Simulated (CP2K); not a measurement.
# SiCl4 (silicon tetrachloride) at AM1, part 2 of 2

CP2K 2026.2. Earlier steps stand in the parts before.

**3. The doublet cation at the same level**

Input file job.inp:

```
&GLOBAL
   PROJECT job
   RUN_TYPE ENERGY
   PRINT_LEVEL MEDIUM
&END

&FORCE_EVAL
   METHOD Quickstep
   &DFT
      CHARGE 1
      MULTIPLICITY 2
      UNRESTRICTED_KOHN_SHAM T
      &QS
         METHOD AM1
         EPS_DEFAULT 1.0E-10
         &SE
            &COULOMB
               CUTOFF [angstrom] 50
               RC_RANGE [angstrom] 0
            &END
            &EXCHANGE
               CUTOFF [angstrom] 50
               RC_RANGE [angstrom] 0
            &END
         &END
      &END
      &POISSON
         PERIODIC NONE
         POISSON_SOLVER ANALYTIC
      &END
      # self-consistent field
      &SCF
         SCF_GUESS ATOMIC
         EPS_SCF 1.0E-07
         MAX_SCF 40
         &OT
            MINIMIZER CG
            PRECONDITIONER FULL_SINGLE_INVERSE
         &END
         &OUTER_SCF
            EPS_SCF 1.0E-07
            MAX_SCF 10
         &END
      &END
      # extra output
      &PRINT
         &MOMENTS
            PERIODIC F
            REFERENCE COM
            MAX_MOMENT 1
         &END
         &MO_CUBES
            NLUMO 3
            NHOMO -1
            WRITE_CUBE F
         &END
         &HIRSHFELD OFF
         &END
      &END
   &END
   &SUBSYS
      &CELL
         ABC 14.9 15.1 15.2
         PERIODIC NONE
      &END
      &COORD
         SCALED T
         Cl   0.42052013   0.47083775   0.60652632
         Si   0.48579530   0.47566556   0.49003947
         Cl   0.59622483   0.39810265   0.49572368
         Cl   0.40377517   0.43181126   0.39347368
         Cl   0.52266107   0.60189735   0.46443421
      &END
   &END
&END
```

On the command line:

```bash
$ OMP_NUM_THREADS=1 cp2k.psmp job.inp > job.out
```

The log of the run:

```text
CP2K| version string:                                       CP2K version 2026.2
 CP2K| Input file name                                                   job.inp

 GLOBAL| Basis set file name                                           BASIS_SET
 GLOBAL| Potential file name                                           POTENTIAL
 GLOBAL| Coordinate file name                                      __STD_INPUT__
 GLOBAL| Method name                                                        CP2K
 GLOBAL| Project name                                                        job
 GLOBAL| Run type                                                         ENERGY
 GLOBAL| FFT library                                                       FFTW3
 GLOBAL| Diagonalization library                                       ScaLAPACK
 GLOBAL| Global print level                                               MEDIUM
 GLOBAL| Total number of message passing processes                             1
 GLOBAL| Number of threads for this process                                    1
 GLOBAL| CPU model name                                                  UNKNOWN

 CELL| Volume [angstrom^3]:                                          3419.848000
 CELL| Vector a [angstrom]:      14.900     0.000     0.000   |a| =    14.900000
 CELL| Vector b [angstrom]:       0.000    15.100     0.000   |b| =    15.100000
 CELL| Vector c [angstrom]:       0.000     0.000    15.200   |c| =    15.200000
 CELL| Angle (b,c), alpha [degree]:                                    90.000000
 CELL| Angle (a,c), beta  [degree]:                                    90.000000
 CELL| Angle (a,b), gamma [degree]:                                    90.000000
 CELL| Numerically orthorhombic:                                             YES
 CELL| Periodicity                                                          NONE

 GENERATE|  Preliminary Number of Bonds generated:                             0
 GENERATE|  Achieved consistency in connectivity generation.

                                   2008 - 2015

 SEMIEMPIRICAL|                             Coulomb Integral cutoff/taper values
 SEMIEMPIRICAL| Cutoff [a.u.]                                             94.486
 SEMIEMPIRICAL| Taper  [a.u.]                                             94.486
 SEMIEMPIRICAL| Range  [a.u.]                                              0.000

 SEMIEMPIRICAL|                            Exchange Integral cutoff/taper values
 SEMIEMPIRICAL| Cutoff [a.u.]                                             94.486
 SEMIEMPIRICAL| Taper  [a.u.]                                             94.486
 SEMIEMPIRICAL| Range  [a.u.]                                              0.000

 ATOMIC KIND INFORMATION

  1. Atomic kind: Cl                                    Number of atoms:       4

     Orbital Basis Set                                           Chlorine_STO-6G

       Number of orbital shell sets:                                           2
       Number of orbital shells:                                               2
       Number of primitive Cartesian functions:                               12
       Number of Cartesian basis functions:                                    4
       Number of spherical basis functions:                                    4
       Norm type:                                                              2

     AE Potential information for                                       Chlorine
       Gaussian exponent of the core charge distribution:               2.040608
       Electronic configuration (s p d ...):                       2   5   0   0

  2. Atomic kind: Si                                    Number of atoms:       1

     Orbital Basis Set                                            Silicon_STO-6G

       Number of orbital shell sets:                                           2
       Number of orbital shells:                                               2
       Number of primitive Cartesian functions:                               12
       Number of Cartesian basis functions:                                    4
       Number of spherical basis functions:                                    4
       Norm type:                                                              2

     AE Potential information for                                        Silicon
       Gaussian exponent of the core charge distribution:               1.623245
       Electronic configuration (s p d ...):                       2   2   0   0

 MOLECULE KIND INFORMATION

 All atoms are their own molecule, skipping detailed information

 TOTAL NUMBERS AND MAXIMUM NUMBERS

  Total number of            - Atomic kinds:                                   2
                             - Atoms:                                          5
                             - Shell sets:                                    10
                             - Shells:                                        10
                             - Primitive Cartesian functions:                 60
                             - Cartesian basis functions:                     20
                             - Spherical basis functions:                     20

  Maximum angular momentum of the orbital basis functions:                     1

 MODULE QUICKSTEP: ATOMIC COORDINATES IN ANGSTROM

   Atom Kind Element         X             Y             Z       Z(eff)     Mass
      1    1 Cl   17      6.265750      7.109650      9.219200   7.0000  35.4530
      2    2 Si   14      7.238350      7.182550      7.448600   4.0000  28.0855
      3    1 Cl   17      8.883750      6.011350      7.535000   7.0000  35.4530
      4    1 Cl   17      6.016250      6.520350      5.980800   7.0000  35.4530
      5    1 Cl   17      7.787650      9.088650      7.059400   7.0000  35.4530

 SCF PARAMETERS         Density guess:                                    ATOMIC
                        --------------------------------------------------------
                        max_scf:                                              40
                        max_scf_history:                                       0
                        max_diis:                                              4
                        --------------------------------------------------------
                        eps_scf:                                        1.00E-07
                        eps_scf_history:                                0.00E+00
                        eps_diis:                                       0.00E+00
                        eps_eigval:                                     1.00E-05
                        --------------------------------------------------------
                        level_shift [a.u.]:                             0.000000
                        --------------------------------------------------------
                        Outer loop SCF in use
                        No variables optimised in outer loop
                        eps_scf                                         1.00E-07
                        max_scf                                               10
                        No outer loop optimization
                        step_size                                       5.00E-01

 PW_GRID| Information for grid number                                          1
 PW_GRID| Cutoff [a.u.]                                                      1.0
 PW_GRID| spherical cutoff:                                                   NO
 PW_GRID|   Bounds   1             -7       7                Points:          15
 PW_GRID|   Bounds   2             -7       7                Points:          15
 PW_GRID|   Bounds   3             -7       7                Points:          15
 PW_GRID| Volume element (a.u.^3)   6.838         Volume (a.u.^3)     23078.2785
 PW_GRID| Grid span                                                    FULLSPACE

 POISSON| Solver                                                        ANALYTIC
 POISSON| Periodicity                                                       NONE

 Extrapolation method: initial_guess

 Spin 1

 Number of electrons:                                                         16
 Number of occupied orbitals:                                                 16
 Number of molecular orbitals:                                                16

 Spin 2

 Number of electrons:                                                         15
 Number of occupied orbitals:                                                 15
 Number of molecular orbitals:                                                15

 Number of orbital functions:                                                 20
 Number of independent orbital functions:                                     20

 SCF WAVEFUNCTION OPTIMIZATION

  ----------------------------------- OT ---------------------------------------
  Minimizer      : CG                  : conjugate gradient
  Preconditioner : FULL_SINGLE_INVERSE : inversion of
                                         H + eS - 2*(Sc)(c^T*H*c+const)(Sc)^T
  Precond_solver : DEFAULT
  Line search    : 2PNT                : 2 energies, one gradient
  stepsize       :    0.08000000                  energy_gap     :    0.08000000
  eps_taylor     :   0.10000E-15                  max_taylor     :             4
  ----------------------------------- OT ---------------------------------------

  Step     Update method      Time    Convergence         Total energy    Change
  ------------------------------------------------------------------------------
     1 OT CG       0.80E-01    0.0     0.17434417       -54.6828624632 -5.47E+01
     - OT LS       0.18E+00    0.0                      -55.8538177272
     2 OT CG       0.18E+00    0.0     0.13431487       -55.8614524605 -1.18E+00
     - OT LS       0.64E-01    0.0                      -55.6355058926
     3 OT CG       0.64E-01    0.0     0.13595394       -55.9576444916 -9.62E-02
     - OT LS       0.12E+00    0.0                      -56.4887624426
[... 71 lines of this table left out ...]
     - OT LS       0.53E+00    0.0                      -57.7872029117
    40 OT CG       0.53E+00    0.0     0.00057096       -57.7872220587 -8.14E-05

  Leaving inner SCF loop after reaching    40 steps.

  Core-core repulsion energy [eV]:                           1930.54463718637999
  Core Hamiltonian energy [eV]:                             -2544.41686443024764
  Two-electron integral energy [eV]:                        -1917.19610840110863
  Electronic energy [eV]:                                   -3503.01491863080219

  Total energy [eV]:                                        -1572.47028144442197

  Atomic reference energy [eV]:                              1577.52420201530254
  Heat of formation [kcal/mol]:                               116.54618629733854

  outer SCF iter =    1 RMS gradient =   0.57E-03 energy =        -57.7872220587

  ----------------------------------- OT ---------------------------------------
  Minimizer      : CG                  : conjugate gradient
  Preconditioner : FULL_SINGLE_INVERSE : inversion of
                                         H + eS - 2*(Sc)(c^T*H*c+const)(Sc)^T
  Precond_solver : DEFAULT
  Line search    : 2PNT                : 2 energies, one gradient
  stepsize       :    0.08000000                  energy_gap     :    0.08000000
  eps_taylor     :   0.10000E-15                  max_taylor     :             4
  ----------------------------------- OT ---------------------------------------

  Step     Update method      Time    Convergence         Total energy    Change
  ------------------------------------------------------------------------------
     1 OT CG       0.80E-01    0.0     0.00111675       -57.7872567165 -3.47E-05
     - OT LS       0.32E+00    0.0                      -57.7873116598
     2 OT CG       0.32E+00    0.0     0.00075159       -57.7873935080 -1.37E-04
     - OT LS       0.62E+00    0.0                      -57.7874833019
     3 OT CG       0.62E+00    0.0     0.00062771       -57.7875105296 -1.17E-04
     - OT LS       0.30E+00    0.0                      -57.7875079740
[... 71 lines of this table left out ...]
     - OT LS       0.84E+00    0.0                      -57.7876163774
    40 OT CG       0.84E+00    0.0     0.00000325       -57.7876163785 -4.01E-09

  Leaving inner SCF loop after reaching    40 steps.

  Core-core repulsion energy [eV]:                           1930.54463718637999
  Core Hamiltonian energy [eV]:                             -2544.20713665016365
  Two-electron integral energy [eV]:                        -1917.63702393229778
  Electronic energy [eV]:                                   -3503.02564861631254

  Total energy [eV]:                                        -1572.48101142993278

  Atomic reference energy [eV]:                              1577.52420201530254
  Heat of formation [kcal/mol]:                               116.29874693362537

  outer SCF iter =    2 RMS gradient =   0.33E-05 energy =        -57.7876163785

  ----------------------------------- OT ---------------------------------------
  Minimizer      : CG                  : conjugate gradient
  Preconditioner : FULL_SINGLE_INVERSE : inversion of
                                         H + eS - 2*(Sc)(c^T*H*c+const)(Sc)^T
  Precond_solver : DEFAULT
  Line search    : 2PNT                : 2 energies, one gradient
  stepsize       :    0.08000000                  energy_gap     :    0.08000000
  eps_taylor     :   0.10000E-15                  max_taylor     :             4
  ----------------------------------- OT ---------------------------------------

  Step     Update method      Time    Convergence         Total energy    Change
  ------------------------------------------------------------------------------
     1 OT CG       0.80E-01    0.0     0.00000593       -57.7876163786 -9.61E-11
     - OT LS       0.21E+00    0.0                      -57.7876163800
     2 OT CG       0.21E+00    0.0     0.00000174       -57.7876163809 -2.34E-09
     - OT LS       0.44E+00    0.0                      -57.7876163812
     3 OT CG       0.44E+00    0.0     0.00000142       -57.7876163813 -4.15E-10
     - OT LS       0.42E+00    0.0                      -57.7876163816
[... 13 lines of this table left out ...]
     - OT LS       0.34E+00    0.0                      -57.7876163818
    11 OT CG       0.34E+00    0.0     0.00000007       -57.7876163818 -1.61E-12

  *** SCF run converged in    11 steps ***

  Core-core repulsion energy [eV]:                           1930.54463718637999
  Core Hamiltonian energy [eV]:                             -2544.20773926269067
  Two-electron integral energy [eV]:                        -1917.63581888882732
  Electronic energy [eV]:                                   -3503.02564870710421

  Total energy [eV]:                                        -1572.48101152072422

  Atomic reference energy [eV]:                              1577.52420201530254
  Heat of formation [kcal/mol]:                               116.29874483992501

  outer SCF iter =    3 RMS gradient =   0.74E-07 energy =        -57.7876163818
  outer SCF loop converged in   3 iterations or  179 steps

 POPULATION ANALYSIS

 # Atom  Element  Kind  Atomic population (alpha,beta)   Net charge  Spin moment
      1     Cl       1           3.555776     3.547874    -0.103651     0.007902
      3     Cl       1           3.555851     3.547750    -0.103601     0.008100
      4     Cl       1           3.585915     3.487246    -0.073162     0.098669
      5     Cl       1           3.797064     2.836124     0.366812     0.960940
      2     Si       2           1.505393     1.581005     0.913601    -0.075612
 # Total charge and spin        16.000000    15.000000     1.000000

 SE_DIPOLE| Dipole type                                             non-periodic
 SE_DIPOLE| Moment [a.u.]          -0.44358385      -1.75173652       0.45310360
 SE_DIPOLE| Moment [Debye]         -1.12747759      -4.45246971       1.15167436
 SE_DIPOLE| Derivative [a.u.]       0.00000000       0.00000000       0.00000000

 *** WARNING in qs_scf_post_se.F:140 :: Printing of MO cube files not ***
 *** implemented for Semi-Empirical method.                           ***

 ENERGY| Total FORCE_EVAL ( QS ) energy [hartree]            -57.787616381805279

 MEMORY| Estimated peak process memory [MiB]                                 139

 -------------------------------------------------------------------------------
 ----                             MULTIGRID INFO                            ----
 -------------------------------------------------------------------------------
 total grid count     :           600              cutoff [a.u.]            1.00

 -------------------------------------------------------------------------------
 -                                                                             -
 -                                T I M I N G                                  -
 -                                                                             -
 -------------------------------------------------------------------------------
 SUBROUTINE                       CALLS  ASD         SELF TIME        TOTAL TIME
                                MAXIMUM       AVERAGE  MAXIMUM  AVERAGE  MAXIMUM
 CP2K                                 1  1.0    0.003    0.003    1.655    1.655
 qs_energies                          1  2.0    0.000    0.000    1.648    1.648
 scf_env_do_scf                       1  3.0    0.000    0.000    1.644    1.644
 scf_env_do_scf_inner_loop          179  4.0    0.012    0.012    1.617    1.617
 qs_scf_new_mos                     179  5.0    0.001    0.001    1.462    1.462
 qs_scf_loop_do_ot                  179  6.0    0.001    0.001    1.461    1.461
 ot_scf_mini                        179  7.0    0.002    0.002    1.355    1.355
 dbcsr_multiply_generic            4587 10.0    0.080    0.080    1.276    1.276
 ot_mini                            179  8.0    0.001    0.001    0.727    0.727
 qs_ot_get_derivative               182  9.0    0.001    0.001    0.650    0.650
 make_m2s                          9174 11.0    0.037    0.037    0.518    0.518
 qs_ot_get_p                        364  8.0    0.001    0.001    0.420    0.420
 multiply_cannon                   4587 11.0    0.228    0.228    0.368    0.368
 make_images                       9174 12.0    0.100    0.100    0.275    0.275
 qs_ot_get_derivative_taylor        104 10.0    0.002    0.002    0.266    0.266
 -------------------------------------------------------------------------------

 -------------------------------------------------------------------------------
```

It took 1.9 s on 1 thread of Arm Neoverse V1, shared host.

**4. Outcome**

What follows sums up all 2 parts.

At AM1:

```
                                          quantity            value
                       singlet SiCl4: total energy     -58.24528 Eh
                      singlet SiCl4: dipole moment           0.00 D
                        singlet SiCl4: HOMO energy        -13.00 eV
                        singlet SiCl4: LUMO energy         -1.65 eV
                      singlet SiCl4: HOMO–LUMO gap         11.35 eV
                  singlet SiCl4: heat of formation  -170.9 kcal/mol
                      doublet cation: total energy     -57.78762 Eh
                 doublet cation: heat of formation   116.3 kcal/mol
vertical ionisation energy (to the doublet cation)        12.454 eV
```

What this shows: The vertical ionisation energy comes to 12.45 eV (287 kcal/mol).
